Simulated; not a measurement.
**ClH5OSSi2: harmonic frequencies at the relaxed geometry**

At which frequencies does ClH5OSSi2 vibrate? Aim: harmonic frequencies at the relaxed geometry, for ClH5OSSi2, run from a script. SMILES: O[Si]([SiH3])(S)Cl.

Computed with an electronic-structure code through its Python package. Level of theory: B3LYP/def2-SVP.

## (1) The system

Bond lengths: O1–Si2 1.636 Å, Si2–Si3 2.277 Å, Si2–S4 2.082 Å, Si2–Cl5 2.050 Å, O1–H6 1.048 Å, Si3–H7 1.543 Å, Si3–H8 1.513 Å, Si3–H9 1.487 Å, S4–H10 1.278 Å. Angles: O1–Si2–Si3 111.6°, O1–Si2–S4 109.0°, O1–Si2–Cl5 106.0°, Si3–Si2–S4 111.5°, Si3–Si2–Cl5 112.0°, S4–Si2–Cl5 106.5°, Si2–O1–H6 112.2°, Si2–Si3–H7 112.4°, Si2–Si3–H8 112.1°, Si2–Si3–H9 112.8°, H7–Si3–H8 104.0°, H7–Si3–H9 105.2°, H8–Si3–H9 109.8°, Si2–S4–H10 100.0°.

No structure file is read: the coordinates are typed or built in the script.

## (2) The code

clh5ossi2_freq.py reads:

```python
'''Harmonic frequencies of ClH5OSSi2 at its relaxed geometry.'''

import dft as az
from ase import Atoms
from ase.thermochemistry import IdealGasThermo
import numpy as np


def main() -> None:
    geometry_ang = [
        ('O', [-1.1626, 0.8609, 1.4712]),
        ('Si', [-0.4295, 0.5233, 0.0478]),
        ('Si', [1.2603, -0.9803, 0.311]),
        ('S', [-1.858, -0.1626, -1.3028]),
        ('Cl', [0.2455, 2.3174, -0.6789]),
        ('H', [-1.9631, 1.5268, 1.3555]),
        ('H', [2.3711, -0.4579, 1.2464]),
        ('H', [1.9797, -1.2608, -0.9907]),
        ('H', [0.8062, -2.2579, 0.9207]),
        ('H', [-1.1665, -0.1602, -2.3774]),
    ]
    geometry = az.Crystal.molecule()
    for symbol, xyz in geometry_ang:
        geometry = geometry.atom(symbol, xyz)

    calculation = (
        geometry.calculation()
        .basis(gaussian='def2-SVP')
        .functional('b3lyp')
    )
    symbols = [site.symbol for site in geometry.cartesian_sites]
    start = np.array([site.position_ang for site in geometry.cartesian_sites], dtype=float)
    r = calculation.relax(force_tolerance=0.003).run().report
    end = np.array(r['positions_ang'])

    print('final positions (A) and the move of each atom')
    for symbol, xyz, old in zip(symbols, end, start):
        print(f'{symbol:2s} {xyz[0]:10.5f} {xyz[1]:10.5f} {xyz[2]:10.5f}   {np.linalg.norm(xyz - old):7.4f}')

    # same settings at the minimum
    minimum = az.Crystal.molecule()
    for symbol, place in zip(symbols, end):
        minimum = minimum.atom(symbol, place.tolist())
    vibrating = (
        minimum.calculation()
        .basis(gaussian='def2-SVP')
        .functional('b3lyp')
        .phonons(temperatures=(100, 500, 100))
    )
    vib = vibrating.run().report['vibrations']
    sums = vib['harmonic_sums']
    modes = [m['omega_inv_cm'] for m in sums['modes_at_gamma'] if m['rigid_motion'] == 'no']
    print('frequencies (1/cm):', ' '.join(f'{w:.0f}' for w in modes))
    print('imaginary modes:', sum(w < 0 for w in modes), ' zero-point energy:', round(sums['zero_point_energy_ev'], 4), 'eV')
    # rigid rotor and ideal gas, symmetry number taken as one
    gas = IdealGasThermo(vib_energies=[w / 8065.544 for w in modes if w > 0], geometry='linear' if len(modes) == 3 * len(symbols) - 5 else 'nonlinear',
                         atoms=Atoms(symbols, positions=end), symmetrynumber=1, spin=0.0)
    print(f'H(298 K) - E = {gas.get_enthalpy(298.15, verbose=False):.4f} eV')
    print(f'S(298 K, 1 bar) = {96485.33 * gas.get_entropy(298.15, 1e5, verbose=False):.1f} J/(mol K) with symmetry number 1')


if __name__ == '__main__':
    main()
```

## (3) The input behind the calls

The engine receives this input (first run):

```yaml
crystal:
  periodic: [false, false, false]
  atoms:
    - { symbol: O, position_ang: [-1.1626, 0.8609, 1.4712] }
    - { symbol: Si, position_ang: [-0.4295, 0.5233, 0.0478] }
    - { symbol: Si, position_ang: [1.2603, -0.9803, 0.311] }
    - { symbol: S, position_ang: [-1.858, -0.1626, -1.3028] }
    - { symbol: Cl, position_ang: [0.2455, 2.3174, -0.6789] }
    - { symbol: H, position_ang: [-1.9631, 1.5268, 1.3555] }
    - { symbol: H, position_ang: [2.3711, -0.4579, 1.2464] }
    - { symbol: H, position_ang: [1.9797, -1.2608, -0.9907] }
    - { symbol: H, position_ang: [0.8062, -2.2579, 0.9207] }
    - { symbol: H, position_ang: [-1.1665, -0.1602, -2.3774] }
basis:
  gaussian:
    orbitals: def2-SVP
hamiltonian:
  xc: b3lyp
relax:
  f_tol: 0.003
```

## (4) Launch

Launch:

```bash
python clh5ossi2_freq.py
```

What it wrote:

```text
final positions (A) and the move of each atom
O    -1.14574    0.82057    1.45024    0.0485
Si   -0.42371    0.49964   -0.00746    0.0604
Si    1.34227   -0.98539    0.39492    0.1174
S    -1.94635   -0.26535   -1.34556    0.1421
Cl    0.36983    2.24160   -0.86672    0.2377
H    -1.93573    1.37821    1.44707    0.1767
H     2.34287   -0.36848    1.31252    0.1147
H     1.99617   -1.29804   -0.90878    0.0915
H     0.81578   -2.24461    0.99591    0.0770
H    -1.33231    0.17055   -2.46934    0.3812
frequencies (1/cm): 93 102 125 143 184 210 233 340 378 502 519 547 567 732 810 878 922 941 943 2220 2231 2233 2679 3838
imaginary modes: 0  zero-point energy: 1.3868 eV
H(298 K) - E = 1.6623 eV
S(298 K, 1 bar) = 395.2 J/(mol K) with symmetry number 1
```

It took 5.6 min on 1 thread of Arm Neoverse V1, shared host; peak memory 0.4 GiB.

## (5) What changed from run to run

The engine's inputs for the other runs:

Run 2, against run 1:

```diff
@@ -4,10 +4,10 @@
-    - { symbol: O, position_ang: [-1.1626, 0.8609, 1.4712] }
-    - { symbol: Si, position_ang: [-0.4295, 0.5233, 0.0478] }
-    - { symbol: Si, position_ang: [1.2603, -0.9803, 0.311] }
-    - { symbol: S, position_ang: [-1.858, -0.1626, -1.3028] }
-    - { symbol: Cl, position_ang: [0.2455, 2.3174, -0.6789] }
-    - { symbol: H, position_ang: [-1.9631, 1.5268, 1.3555] }
-    - { symbol: H, position_ang: [2.3711, -0.4579, 1.2464] }
-    - { symbol: H, position_ang: [1.9797, -1.2608, -0.9907] }
-    - { symbol: H, position_ang: [0.8062, -2.2579, 0.9207] }
-    - { symbol: H, position_ang: [-1.1665, -0.1602, -2.3774] }
+    - { symbol: O, position_ang: [-1.1457366989949367, 0.8205677391083739, 1.4502384757636677] }
+    - { symbol: Si, position_ang: [-0.42370727833723276, 0.49964131404427015, -0.007463812240776644] }
+    - { symbol: Si, position_ang: [1.3422732841678664, -0.9853927611399125, 0.39491648623475006] }
+    - { symbol: S, position_ang: [-1.9463452999939304, -0.2653504692156643, -1.3455572301593801] }
+    - { symbol: Cl, position_ang: [0.3698333646506074, 2.2415974281881823, -0.866717804542317] }
+    - { symbol: H, position_ang: [-1.9357264148612296, 1.3782090135547365, 1.4470749647359025] }
+    - { symbol: H, position_ang: [2.342873441357176, -0.36847735100019086, 1.3125223943272124] }
+    - { symbol: H, position_ang: [1.9961714351066209, -1.2980393486057074, -0.9087824070036945] }
+    - { symbol: H, position_ang: [0.8157769288645427, -2.2446078935459512, 0.9959060916038035] }
+    - { symbol: H, position_ang: [-1.332312761959484, 0.170552328611863, -2.469337158719168] }
@@ -19,2 +19,5 @@
-relax:
-  f_tol: 0.003
+phonons:
+  temperatures:
+    t_min: 100.0
+    t_max: 500.0
+    t_step: 100.0
```

## (6) The engine's runs

From the records of these 2 runs:

```tsv
run	kind of run	energy from run 1 (eV)	SCF cycles in all	CPU time (s)
1	relaxation	0.0000	103	93
2	phonons	0.0000	349	250
```

## (7) Path of the relaxation of run 1

Relaxation path:

```
step  energy from step 1 (eV)  largest force component (eV/Å)
   1                   0.0000                          2.8602
   2                  -0.3400                          1.8031
   3                  -0.4119                          1.0426
   4                  -0.4330                          0.7517
   5                  -0.4505                          0.2326
   6                  -0.4581                          0.0672
   7                  -0.4149                          0.3880
   8                  -0.4602                          0.0668
   9                  -0.4608                          0.0347
  10                  -0.4610                          0.0120
  11                  -0.4612                          0.0038
  12                  -0.4612                          0.0092
  13                  -0.4612                          0.0064
  14                  -0.4612                          0.0012
```

Step 1 is the start. Step 7 was tried and not accepted.

Before: Bond lengths: O1–Si2 1.636 Å, Si2–Si3 2.277 Å, Si2–S4 2.082 Å, Si2–Cl5 2.050 Å, O1–H6 1.048 Å, Si3–H7 1.543 Å, Si3–H8 1.513 Å, Si3–H9 1.487 Å, S4–H10 1.278 Å. Angles: O1–Si2–Si3 111.6°, O1–Si2–S4 109.0°, O1–Si2–Cl5 106.0°, Si3–Si2–S4 111.5°, Si3–Si2–Cl5 112.0°, S4–Si2–Cl5 106.5°, Si2–O1–H6 112.2°, Si2–Si3–H7 112.4°, Si2–Si3–H8 112.1°, Si2–Si3–H9 112.8°, H7–Si3–H8 104.0°, H7–Si3–H9 105.2°, H8–Si3–H9 109.8°, Si2–S4–H10 100.0°.

After: Bond lengths: O1–Si2 1.658 Å, Si2–Si3 2.342 Å, Si2–S4 2.167 Å, Si2–Cl5 2.098 Å, O1–H6 0.967 Å, Si3–H7 1.491 Å, Si3–H8 1.492 Å, Si3–H9 1.491 Å, S4–H10 1.353 Å. Angles: O1–Si2–Si3 107.5°, O1–Si2–S4 107.8°, O1–Si2–Cl5 111.3°, Si3–Si2–S4 114.3°, Si3–Si2–Cl5 108.2°, S4–Si2–Cl5 107.8°, Si2–O1–H6 117.7°, Si2–Si3–H7 110.4°, Si2–Si3–H8 108.3°, Si2–Si3–H9 109.8°, H7–Si3–H8 109.3°, H7–Si3–H9 109.8°, H8–Si3–H9 109.3°, Si2–S4–H10 94.6°.

## (8) Vibrations

Frequencies (cm⁻¹; negative: imaginary): 93, 102, 125, 143, 184, 210, 233, 340, 378, 502, 519, 547, 567, 732, 810, 878, 922, 941, 943, 2220, 2231, 2233, 2679, 3838.

## (9) Results

| quantity | value |
| --- | --- |
| runs compared | 2 |
| moves of the relaxation of run 1 | 12 |
| energy gained in run 1 | 0.461 eV |
| last largest force component of run 1 | 0.0012 eV/Å |
| highest frequency | 3838 cm⁻¹ |
| imaginary modes | 0 |
| zero-point energy | 1.387 eV |

Run 1: The relaxation took 12 moves; the largest shift is 0.381 Å, of atom 10 (H). All frequencies are real, so the geometry is a minimum. The values are harmonic; measured fundamentals also hold anharmonic shifts, mostly downward for stretches. What to keep in mind:
- The frequencies are harmonic and unscaled, in a modest basis.
- b3lyp holds the VWN-RPA fit, as in Gaussian; the form of ORCA and Turbomole is b3lyp5.
- The entropy takes a symmetry number of 1; a symmetric molecule's is lower by R ln(sigma).
